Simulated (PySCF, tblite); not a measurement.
**C5H12B3NS: geometry, infrared bands and NMR shifts**

Wanted: the infrared bands and NMR shifts of C5H12B3NS (`BN(B)B(CC#C)SCC`), by calculation.

Computed with tblite 0.8.0 and PySCF 2.14.0, with density-fitted response routines of our own, on a single molecule in the gas phase. Atoms count from 0, in the outputs and in this text.

## 1. The molecule as given

22 atoms, charge 0, multiplicity 1; geometry from: force field or distance geometry start.

Bonds of the start (Å): B0–N1 1.54, N1–B2 1.52, N1–B3 1.52, B3–C4 1.57, C4–C5 1.46, C5–C6 1.23, B3–S7 1.85, S7–C8 1.78, C8–C9 1.53, B0–H10 1.20, B0–H11 1.18, B2–H12 1.19, B2–H13 1.19, C4–H14 1.12, C4–H15 1.13, C6–H16 1.07, C8–H17 1.13, C8–H18 1.10, C9–H19 1.10, C9–H20 1.10, C9–H21 1.10.

## 2. Geometry optimisation with GFN2-xTB

The job: settings as JSON, then the geometry in Å.

```
{"job": {"kind": "relax", "xc": "GFN2-xTB", "basis": "xTB"}, "charge": 0, "multiplicity": 1}
B      2.690600    -1.613600    -0.415200
N      1.615500    -1.213500     0.618500
B      0.811500    -2.486500     0.836900
B      0.680300    -0.177100     0.019400
C      1.373500     1.012800    -0.734100
C      1.817400     1.970900     0.268600
C      2.200800     2.788200     1.097800
S     -1.119300    -0.601700    -0.098600
C     -2.221900     0.795300    -0.138600
C     -3.655400     0.282800    -0.243600
H      2.438800    -1.480400    -1.585200
H      3.427100    -2.484000    -0.130400
H      0.674100    -2.976100     1.910300
H      0.027900    -2.755800    -0.011400
H      0.703700     1.491300    -1.491000
H      2.272000     0.560500    -1.238500
H      2.521100     3.503000     1.832500
H     -2.166500     1.338900     0.846200
H     -2.002600     1.568900    -0.896200
H     -4.342100     1.121500    -0.042800
H     -3.878000    -0.533000     0.467100
H     -3.878800    -0.093000    -1.257900
```

On the command line:

```bash
$ OMP_NUM_THREADS=1 python probes_run.py task.json out
```

One launch serves the whole session: the jobs run in the order shown.

Output:

```text
step      E/eV     max force
  0    -724.40588    3.637
  1    -724.70814    6.364
  2    -725.03155    2.835
  3    -725.22498    0.843
  4    -725.34583    0.686
  5    -725.46276    1.107
  6    -725.57369    1.045
  7    -725.69058    0.974
  8    -725.78696    0.807
  9    -725.90907    0.782
 10    -725.99681    0.663
 11    -726.06486    0.584
 12    -726.13423    0.510
 13    -726.18924    0.471
 14    -726.22168    0.411
 15    -726.23831    0.263
 16    -726.25291    0.319
 17    -726.27090    0.388
 18    -726.28836    0.332
 19    -726.30332    0.289
 20    -726.31699    0.250
 21    -726.33132    0.328
 22    -726.34675    0.336
 23    -726.36282    0.241
 24    -726.37499    0.233
 25    -726.38380    0.230
 26    -726.39470    0.276
 27    -726.40721    0.313
 28    -726.42163    0.301
 29    -726.43448    0.224
 30    -726.44380    0.176
 31    -726.45069    0.199
 32    -726.45710    0.195
 33    -726.46310    0.203
 34    -726.46766    0.182
 35    -726.47094    0.151
 36    -726.47408    0.144
 37    -726.47795    0.167
 38    -726.48302    0.127
 39    -726.48596    0.137
 40    -726.48859    0.104
 41    -726.49106    0.104
 42    -726.49397    0.121
 43    -726.49722    0.155
 44    -726.50080    0.149
 45    -726.50421    0.144
 46    -726.50752    0.142
 47    -726.51139    0.156
 48    -726.51572    0.165
 49    -726.51934    0.127
 50    -726.52188    0.099
 51    -726.52405    0.096
 52    -726.52633    0.113
 53    -726.52874    0.103
 54    -726.53098    0.093
 55    -726.53303    0.099
 56    -726.53516    0.136
 57    -726.53733    0.129
 58    -726.53923    0.109
 59    -726.54099    0.109
 60    -726.54292    0.114
 61    -726.54559    0.147
 62    -726.54958    0.154
 63    -726.55431    0.140
 64    -726.55861    0.144
 65    -726.56339    0.178
 66    -726.56831    0.201
 67    -726.57318    0.209
 68    -726.57808    0.154
 69    -726.58384    0.131
 70    -726.58730    0.138
 71    -726.59165    0.158
 72    -726.59799    0.166
 73    -726.60375    0.185
 74    -726.60735    0.145
 75    -726.61026    0.195
 76    -726.61404    0.173
 77    -726.62003    0.213
 78    -726.62423    0.172
 79    -726.62767    0.111
 80    -726.63029    0.106
 81    -726.63261    0.117
 82    -726.63543    0.116
 83    -726.63835    0.168
 84    -726.64044    0.131
 85    -726.64202    0.073
 86    -726.64291    0.066
 87    -726.64453    0.108
 88    -726.64590    0.125
 89    -726.64781    0.112
 90    -726.64989    0.099
 91    -726.65206    0.096
 92    -726.65379    0.102
 93    -726.65500    0.164
 94    -726.65671    0.124
 95    -726.65881    0.106
 96    -726.66088    0.072
 97    -726.66188    0.069
 98    -726.66309    0.074
 99    -726.66445    0.076
100    -726.66634    0.091
101    -726.66774    0.088
102    -726.66925    0.082
103    -726.67041    0.075
104    -726.67300    0.129
105    -726.67426    0.189
106    -726.67635    0.141
107    -726.67859    0.126
108    -726.68052    0.125
109    -726.68224    0.118
110    -726.68402    0.068
111    -726.68549    0.093
112    -726.68669    0.073
113    -726.68788    0.087
114    -726.68878    0.097
115    -726.68955    0.068
116    -726.69050    0.063
117    -726.69180    0.104
118    -726.69277    0.087
119    -726.69382    0.073
120    -726.69503    0.084
121    -726.69683    0.088
122    -726.69882    0.122
123    -726.70076    0.156
124    -726.70248    0.134
125    -726.70444    0.071
126    -726.70566    0.073
127    -726.70631    0.073
128    -726.70685    0.078
129    -726.70750    0.084
130    -726.70854    0.075
131    -726.71027    0.090
132    -726.71217    0.094
133    -726.71399    0.083
134    -726.71551    0.101
135    -726.71700    0.084
136    -726.71836    0.114
137    -726.71964    0.109
138    -726.72065    0.070
139    -726.72183    0.071
140    -726.72299    0.094
141    -726.72468    0.149
142    -726.72647    0.143
143    -726.72867    0.129
144    -726.73039    0.109
145    -726.73306    0.137
146    -726.73630    0.156
147    -726.74109    0.161
148    -726.74428    0.157
149    -726.74765    0.169
150    -726.74999    0.143
151    -726.75190    0.258
152    -726.75442    0.146
153    -726.75637    0.059
154    -726.75783    0.066
155    -726.75879    0.069
156    -726.75988    0.067
157    -726.76115    0.085
158    -726.76261    0.100
159    -726.76375    0.082
160    -726.76478    0.059
161    -726.76572    0.081
162    -726.76678    0.076
163    -726.76785    0.081
164    -726.76888    0.081
165    -726.77041    0.092
166    -726.77263    0.109
167    -726.77507    0.165
168    -726.77626    0.130
169    -726.77850    0.124
170    -726.77976    0.101
171    -726.78084    0.058
172    -726.78189    0.062
173    -726.78249    0.081
174    -726.78337    0.062
175    -726.78404    0.074
176    -726.78454    0.046
177    -726.78499    0.059
178    -726.78546    0.043
179    -726.78607    0.039
180    -726.78648    0.038
181    -726.78694    0.040
182    -726.78733    0.046
183    -726.78771    0.041
184    -726.78808    0.046
185    -726.78849    0.048
186    -726.78898    0.062
187    -726.78953    0.048
188    -726.79006    0.056
189    -726.79047    0.052
190    -726.79081    0.043
191    -726.79115    0.038
192    -726.79159    0.050
193    -726.79206    0.057
194    -726.79261    0.063
195    -726.79317    0.057
196    -726.79377    0.051
197    -726.79440    0.059
198    -726.79509    0.061
199    -726.79568    0.044
200    -726.79611    0.040
201    -726.79643    0.038
202    -726.79673    0.038
203    -726.79700    0.036
204    -726.79725    0.040
205    -726.79747    0.039
206    -726.79766    0.027
207    -726.79785    0.032
208    -726.79797    0.022
209    -726.79807    0.019
210    -726.79814    0.019
211    -726.79821    0.016
212    -726.79828    0.015
213    -726.79835    0.015
214    -726.79843    0.024
215    -726.79851    0.022
216    -726.79861    0.021
217    -726.79870    0.021
218    -726.79879    0.021
219    -726.79886    0.019
220    -726.79893    0.020
221    -726.79901    0.028
222    -726.79910    0.025
223    -726.79917    0.016
224    -726.79922    0.012
225    -726.79926    0.013
226    -726.79928    0.015
227    -726.79930    0.012
228    -726.79932    0.008
```

Hardware: 1 thread of Arm Neoverse V2, shared host.

Along the way: (not every step is listed)

```csv
step,energy from step 0 (eV),largest force (eV/Å)
0,0.0000,3.6375
1,-0.3023,6.3639
2,-0.6257,2.8349
3,-0.8191,0.8429
4,-0.9399,0.6861
5,-1.0569,1.1068
6,-1.1678,1.0450
7,-1.2847,0.9736
8,-1.3811,0.8069
29,-2.0286,0.2244
50,-2.1160,0.0986
71,-2.1858,0.1582
92,-2.2479,0.1020
113,-2.2820,0.0870
134,-2.3096,0.1005
155,-2.3529,0.0693
176,-2.3787,0.0461
197,-2.3885,0.0591
218,-2.3929,0.0214
223,-2.3933,0.0159
224,-2.3933,0.0123
225,-2.3934,0.0127
226,-2.3934,0.0150
227,-2.3934,0.0119
228,-2.3934,0.0083
```

Distances of close pairs at the start and the end, largest changes first:

```csv
bond,before (Å),after (Å),change (Å)
B0–N1,1.544,1.426,-0.118
N1–B2,1.521,1.425,-0.096
B3–S7,1.853,1.779,-0.074
S7–C8,1.780,1.848,+0.068
N1–B3,1.519,1.460,-0.059
C8–H17,1.126,1.089,-0.038
B0–H10,1.204,1.172,-0.033
B3–C4,1.570,1.602,+0.032
```

The final coordinates are the input of the step that follows.

## 3. Infrared spectrum with GFN2-xTB

The job: settings as JSON, then the geometry in Å.

```
{"job": {"kind": "ir", "xc": "GFN2-xTB", "basis": "xTB"}, "charge": 0, "multiplicity": 1}
B      2.692391    -1.383329     0.682530
N      1.429434    -1.700830     0.101932
B      1.042649    -3.056108    -0.111502
B      0.519754    -0.610199    -0.237597
C      1.065629     0.686956    -1.003327
C      1.145805     1.820817    -0.101098
C      1.192256     2.735827     0.669729
S     -1.185079    -0.768450     0.245007
C     -1.979919     0.801301    -0.320680
C     -3.363217     0.925441     0.287141
H      2.988787    -0.263617     0.858272
H      3.412808    -2.248618     0.994021
H      1.772813    -3.916288     0.191069
H      0.012930    -3.287878    -0.618560
H      0.418598     0.966019    -1.841790
H      2.064571     0.504081    -1.407971
H      1.254099     3.549357     1.328632
H     -1.340604     1.625402    -0.009053
H     -2.036717     0.766654    -1.408568
H     -3.827189     1.855231    -0.035588
H     -3.299694     0.924430     1.371895
H     -3.990517     0.093188    -0.020705
```

Output:

```text
mode    cm-1     km/mol
  1      43.0      0.17
  2      50.6      0.33
  3      63.5      0.55
  4      84.2      1.83
  5     107.1      0.48
  6     122.9      0.31
  7     195.9      0.96
  8     217.4      0.04
  9     233.4      1.12
 10     249.9      1.20
 11     258.0      0.39
 12     296.1      0.78
 13     304.9      0.04
 14     319.3      0.55
 15     342.5      0.25
 16     406.7      0.73
 17     438.6      3.69
 18     534.9     22.60
 19     590.2     17.27
 20     638.5     18.67
 21     669.4     29.65
 22     679.3      2.54
 23     793.1      8.35
 24     798.5      4.49
 25     853.5    214.67
 26     860.7     78.56
 27     896.9      3.97
 28     932.8      6.20
 29     975.9     15.35
 30     986.9    101.98
 31    1017.7      3.26
 32    1024.1      7.25
 33    1045.0     75.11
 34    1090.5      1.57
 35    1124.4     14.56
 36    1170.5      1.00
 37    1200.0    120.22
 38    1226.6     69.85
 39    1232.5      8.91
 40    1250.7     21.29
 41    1272.5    314.78
 42    1308.1    403.31
 43    1403.9      7.82
 44    1441.1      2.36
 45    1457.7      3.43
 46    1482.1      6.07
 47    1494.9      2.98
 48    2288.3     33.03
 49    2624.7    195.43
 50    2630.2     33.78
 51    2661.2     12.96
 52    2671.8    328.36
 53    2933.5     27.14
 54    2965.5     26.05
 55    2979.1     11.87
 56    2999.5      0.60
 57    3028.7     32.20
 58    3050.0     19.61
 59    3053.3     11.47
 60    3398.8      4.97
```

Hardware: 1 thread of Arm Neoverse V2, shared host.

The strongest bands and the atoms that carry them (share of the mass-weighted mode):

```csv
cm⁻¹,km/mol,atoms
854,214.7,"H13 33 %, H12 33 %, B2 25 %"
861,78.6,"H10 36 %, H11 31 %, B0 25 %"
987,102.0,"B3 35 %, C4 24 %, H15 13 %"
1200,120.2,"N1 27 %, B3 23 %, H12 15 %, H11 14 %"
1272,314.8,"N1 21 %, B0 17 %, H10 16 %, B2 15 %"
1308,403.3,"N1 42 %, B2 22 %, B0 21 %"
2625,195.4,"H10 67 %, H11 14 %, H13 11 %"
2672,328.4,"H12 43 %, H11 34 %"
```

## 4. Shielding tensors: PBE0/pcSseg-1

Settings changed since step 3:

```diff
@@ -1,2 +1,2 @@
-{"job": {"kind": "ir", "xc": "GFN2-xTB", "basis": "xTB"}, "charge": 0, "multiplicity": 1}
+{"job": {"kind": "nmr", "xc": "PBE0", "basis": "pcSseg-1"}, "charge": 0, "multiplicity": 1}
 B      2.692391    -1.383329     0.682530
```

Level: GIAO PBE0/pcSseg-1 NMR shielding, non-relativistic, gas phase.

Output:

```text
coarse grid: 18816 points
cycle   1  E = -724.5414096673  dE =  1.040e+00  |g| = 4.756e-01  |ddm| = 4.248e+00
cycle   2  E = -724.5441265211  dE = -2.717e-03  |g| = 4.890e-01  |ddm| = 9.945e-01
cycle   3  E = -724.5992303559  dE = -5.510e-02  |g| = 1.012e-01  |ddm| = 4.426e-01
cycle   4  E = -724.6010602881  dE = -1.830e-03  |g| = 4.441e-02  |ddm| = 9.373e-02
cycle   5  E = -724.6014483002  dE = -3.880e-04  |g| = 1.928e-02  |ddm| = 4.076e-02
cycle   6  E = -724.6015312939  dE = -8.299e-05  |g| = 5.006e-03  |ddm| = 1.606e-02
cycle   7  E = -724.6015370727  dE = -5.779e-06  |g| = 1.401e-03  |ddm| = 5.466e-03
final grid: 176872 points
cycle   8  E = -724.6592266709  dE = -7.348e-05  |g| = 1.048e-02  |ddm| = 5.144e-02
cycle   9  E = -724.6592120822  dE =  1.459e-05  |g| = 1.312e-02  |ddm| = 2.002e-02
cycle  10  E = -724.6592539123  dE = -4.183e-05  |g| = 1.427e-03  |ddm| = 1.170e-02
cycle  11  E = -724.6592543532  dE = -4.409e-07  |g| = 4.642e-04  |ddm| = 1.426e-03
cycle  12  E = -724.6592543933  dE = -4.010e-08  |g| = 2.372e-04  |ddm| = 4.984e-04
cycle  13  E = -724.6592544069  dE = -1.366e-08  |g| = 6.011e-05  |ddm| = 2.003e-04
cycle  14  E = -724.6592544078  dE = -8.624e-10  |g| = 1.867e-05  |ddm| = 7.203e-05
converged SCF energy = -724.6592544078

GIAO shielding tensors (ppm)
atom      isotropic    diamagn.    paramagn.     s11        s22        s33       span
  0 B       44.709     195.289    -150.580     -9.392     29.994    113.526    122.918
  1 N       30.912     326.164    -295.252   -112.070    -47.153    251.957    364.027
  2 B       43.862     194.988    -151.127     -8.052     32.652    106.985    115.036
  3 B       40.120     194.348    -154.228    -17.854     37.771    100.443    118.296
  4 C      170.029     252.846     -82.818    159.299    171.843    178.944     19.645
  5 C      101.033     266.180    -165.147      2.613      7.599    292.887    290.275
  6 C      111.925     259.302    -147.377     36.128     44.141    255.505    219.377
  7 S      421.766    1062.676    -640.910    264.275    463.113    537.910    273.635
  8 C      154.446     255.412    -100.965    131.804    157.914    173.621     41.818
  9 C      170.649     245.495     -74.846    157.559    166.858    187.530     29.971
 10 H       25.556      30.631      -5.075     21.614     25.089     29.965      8.352
 11 H       25.771      29.907      -4.136     24.576     26.045     26.692      2.116
 12 H       26.007      29.788      -3.781     24.896     26.267     26.857      1.961
 13 H       25.780      30.584      -4.804     21.448     25.157     30.734      9.286
 14 H       29.292      30.898      -1.606     26.024     28.160     33.691      7.667
 15 H       29.494      29.118       0.376     25.557     27.628     35.297      9.740
 16 H       30.343      35.369      -5.026     24.694     25.423     40.912     16.218
 17 H       27.703      35.136      -7.433     20.160     28.070     34.880     14.721
 18 H       28.786      33.583      -4.796     23.691     28.466     34.202     10.512
 19 H       30.185      27.202       2.984     25.161     27.366     38.029     12.868
 20 H       30.319      29.716       0.603     25.928     28.836     36.194     10.266
 21 H       30.272      28.735       1.537     25.594     28.458     36.764     11.171
```

It took 53 s on 1 thread of Arm Neoverse V2, shared host; peak memory 1.1 GiB.

The references, computed at this level on geometries of the same kind, shield at (ppm): 1H TMS 31.72, 13C TMS 186.9, 15N NH3 267.7, 11B BF3·OEt2 100.1, 33S CS2 504. Their shielding less the atom's gives the shift. The references are single molecules in the gas phase, so shifts against H2O, NH3, PH3, H3PO4 or CFCl3 are not on the usual liquid scales and can be off by tens of ppm. Atoms listed in one row are averaged.

```csv
atoms,environment,σ (ppm),δ (ppm),δ scaled to CDCl3
C5,alkyne carbon,101.0,85.9,81.9
C6,terminal alkyne carbon,111.9,75.0,71.3
C8,sp3 CH2 bonded to S,154.4,32.5,25.4
C4,propargylic sp3 CH2 bonded to B,170.0,16.9,14.6
C9,methyl carbon,170.6,16.3,14.0
"H10, H11, H12, H13",hydrogen on a boron bonded to N,25.78,5.94,–
"H17, H18",hydrogen on an sp3 CH2 bonded to S,28.24,3.47,3.38
"H14, H15",hydrogen on a propargylic sp3 CH2 bonded to B,29.39,2.32,2.30
"H19, H20, H21",hydrogen on a methyl carbon,30.26,1.46,1.48
H16,hydrogen on a terminal alkyne carbon,30.34,1.37,1.40
B3,"boron bonded to C, N, S",40.1,59.9,–
"B0, B2","boron bonded to N, 2 H",44.3,55.8,–
N1,nitrogen bonded to 3 B,30.9,236.8,–
S7,"sulfur bonded to C, B",422,82,–
```

The scaled column applies a straight-line fit of computed shieldings to shifts measured in CDCl3, with any fitted terms for Cl, Br or S neighbours (root-mean-square error 0.16 ppm for H, 1.9 ppm for C).

The run also stored atomic charges by several schemes (e):

```csv
atoms,Mulliken,IAO,Hirshfeld,ESP fit
"B0, B2",0.15,0.07,0.15,0.20
N1,-0.66,-0.36,-0.20,-0.06
B3,0.60,0.20,0.18,0.28
C4,-0.31,-0.42,-0.12,-0.49
C5,0.12,-0.01,-0.03,0.10
C6,-0.41,-0.27,-0.12,-0.48
S7,-0.14,0.11,0.00,-0.29
C8,-0.41,-0.32,-0.06,0.24
C9,-0.25,-0.42,-0.12,-0.43
```

Mayer bond orders: B0–N1 1.15, N1–B2 1.16, N1–B3 0.92, B3–C4 0.92, C4–C5 1.10, C5–C6 2.56, B3–S7 1.31, S7–C8 0.99, C8–C9 1.06.

## 5. Results

| quantity | value |
| --- | --- |
| strongest single infrared mode (GFN2-xTB) | 1308 cm⁻¹, 403 km/mol |
| zero-point energy (GFN2-xTB) | 103.6 kcal/mol |
| 13C shifts against TMS (PBE0/pcSseg-1) | 85.9, 75.0, 32.5, 16.9, 16.3 ppm |
| 1H shifts against TMS (PBE0/pcSseg-1, means over atoms taken as alike) | 5.94, 3.47, 2.32, 1.46, 1.37 ppm |
| 11B shifts against BF3·OEt2 (PBE0/pcSseg-1, means over atoms taken as alike) | 59.9, 55.8 ppm |
| 15N shifts against NH3 (PBE0/pcSseg-1) | 236.8 ppm |
| 33S shifts against CS2 (PBE0/pcSseg-1) | 82 ppm |

What this shows: The optimisation took 228 steps and gained 2.393 eV; among the close pairs (by a distance rule), B0–N1 changed most, from 1.544 to 1.426 Å. No mode is imaginary among the 60: a minimum at this level. The strongest single mode, at 1308 cm⁻¹, has its largest shares on N1, B2 and B0 (the list is cut at 3 atoms). Unscaled tight-binding wavenumbers are off by several per cent, some by more. Its intensities can rank the bands wrongly. At PBE0/pcSseg-1: Shielding is most anisotropic at N1 (span 364 ppm, paramagnetic term -295 ppm).
